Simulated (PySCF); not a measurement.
# C2H3NYb (Yb(MeCN)3+): the cost of one run

Computed with PySCF 2.14.0. Level: PBE0, Yb lcecp-1-SVP with ECP59, N def2-SVP, C def2-SVP, H def2-SVP; scalar-relativistic core potentials, no spin–orbit coupling.

1 further run of the same task is left out (for a known fault of the program).

## 1. Starting geometry

7 atoms, charge 3, spin multiplicity 1.

Bond lengths: Yb1–N2 2.458 Å, N2–C3 1.160 Å, C3–C4 1.460 Å, C4–H5 1.090 Å, C4–H6 1.090 Å, C4–H7 1.090 Å. Angles: Yb1–N2–C3 180.0°, N2–C3–C4 180.0°, C3–C4–H5 109.5°, C3–C4–H6 109.5°, C3–C4–H7 109.5°, H5–C4–H6 109.5°, H5–C4–H7 109.5°, H6–C4–H7 109.5°.

Coordinates:

```xyz
7
C2H3NYb
Yb    0.0000    0.0000    0.0000
N     0.0000    0.0000    2.4575
C     0.0000    0.0000    3.6175
C     0.0000    0.0000    5.0775
H    -1.0277    0.0000    5.4408
H     0.5138   -0.8900    5.4408
H     0.5138    0.8900    5.4408
```

Formal oxidation states: Yb +3. Each metal's 13 4f electrons lie in its core potential, so multiplicities, spins and levels count the valence alone.

## 2. SCF at the start, singlet

run.py (the lines that set the calculation)

```python
mol = gto.M(atom='''
Yb     0.00000     0.00000     0.00000
N      0.00000     0.00000     2.45750
C      0.00000     0.00000     3.61750
C      0.00000     0.00000     5.07750
H     -1.02770     0.00000     5.44080
H      0.51380    -0.89000     5.44080
H      0.51380     0.89000     5.44080''',
    basis={'Yb': 'lcecp-1-SVP', 'N': 'def2-SVP', 'C': 'def2-SVP', 'H': 'def2-SVP'},
    ecp={'Yb': 'lcecp-1-SVP'},
    charge=3, spin=0)
mf = dft.RKS(mol, xc='PBE0')
mf.grids.atom_grid = (50, 194)  # f atoms: unpruned, at least (60, 302)
mf = mf.density_fit()  # fitting sets: Yb AutoAux, N def2-universal-JKFIT, C def2-universal-JKFIT, H def2-universal-JKFIT
mf.conv_tol = 1e-08; mf.max_cycle = 55
mf.kernel(dm0)  # dm0: free metal ions and neutral atoms
```

The run is started by

```console
$ OMP_NUM_THREADS=2 python run.py
```

What time and memory should one allow on 2 threads of Arm Neoverse V1, shared host?

About 2.7 s, with a peak of 0.51 GiB.
